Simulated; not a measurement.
# Hf4CuP: the cost of one run

Computed with an electronic-structure code (DFT r2SCAN, scalar-relativistic, plane waves, PAW, unless a step's input says otherwise).

### Step 1. Starting point

It takes space group P4/mcc (No. 124, tetragonal). Conventional cell: a = 6.488 Å, b = 6.488 Å, c = 5.216 Å, α = 90.00°, β = 90.00°, γ = 90.00°. Around Hf (site symmetry m) lie 2 P at 2.76 Å and 2 Cu at 2.79 Å and 3 Hf at 2.87 to 3.12 Å. Cu (site symmetry 422) is surrounded by 2 Cu at 2.61 Å and 8 Hf at 2.79 Å. Around P (site symmetry 422) lie 2 P at 2.61 Å and 8 Hf at 2.76 Å.

Coordinates:

```
CELL_PARAMETERS angstrom
6.48772 0.00000 0.00000
0.00000 6.48772 0.00000
0.00000 0.00000 5.21554
ATOMIC_POSITIONS crystal
Hf 0.15891 0.65368 0.50000
Hf 0.84109 0.34632 0.50000
Hf 0.65368 0.84109 0.50000
Hf 0.34632 0.15891 0.50000
Hf 0.15891 0.34632 0.00000
Hf 0.84109 0.65368 0.00000
Hf 0.65368 0.15891 0.00000
Hf 0.34632 0.84109 0.00000
Cu 0.00000 0.00000 0.25000
Cu 0.00000 0.00000 0.75000
P 0.50000 0.50000 0.25000
P 0.50000 0.50000 0.75000
```

The structure comes from the Materials Project (structure only).

(A quick probe on a coarse mesh, which set the mesh and smearing, is not shown.)

### Step 3. The listed cell as it stands

input.yaml reads:

```yaml
crystal:
  lattice:
    - [6.487719, 0.0, 0.0]
    - [0.0, 6.487719, 0.0]
    - [0.0, 0.0, 5.215538]
  atoms:
    - { symbol: Hf, position: [0.158906, 0.653675, 0.5] }
    - { symbol: Hf, position: [0.841094, 0.346325, 0.5] }
    - { symbol: Hf, position: [0.653675, 0.841094, 0.5] }
    - { symbol: Hf, position: [0.346325, 0.158906, 0.5] }
    - { symbol: Hf, position: [0.158906, 0.346325, 0.0] }
    - { symbol: Hf, position: [0.841094, 0.653675, 0.0] }
    - { symbol: Hf, position: [0.653675, 0.158906, 0.0] }
    - { symbol: Hf, position: [0.346325, 0.841094, 0.0] }
    - { symbol: Cu, position: [0.0, 0.0, 0.25] }
    - { symbol: Cu, position: [0.0, 0.0, 0.75] }
    - { symbol: P, position: [0.5, 0.5, 0.25] }
    - { symbol: P, position: [0.5, 0.5, 0.75] }
basis:
  ecutwfc: 500
kpoints:
  mp_grid: { grid: [6, 6, 8] }
hamiltonian:
  xc: r2scan
scf:
  occupations: { method: gaussian, width: 0.1 }
output:
  forces: true
  stress: true
  eigenvalues: true
  populations: true
```

Launch:

```console
dft run input.yaml --threads 2 --pin off --max-ram 3584MiB --backend cpu --events-out ev --progress --plain --runs-dir out
```

What time and memory should one allow on 2 threads of Intel Xeon 6975P-C (Granite Rapids), shared host?

About 58 s, with a peak of 2 GiB.
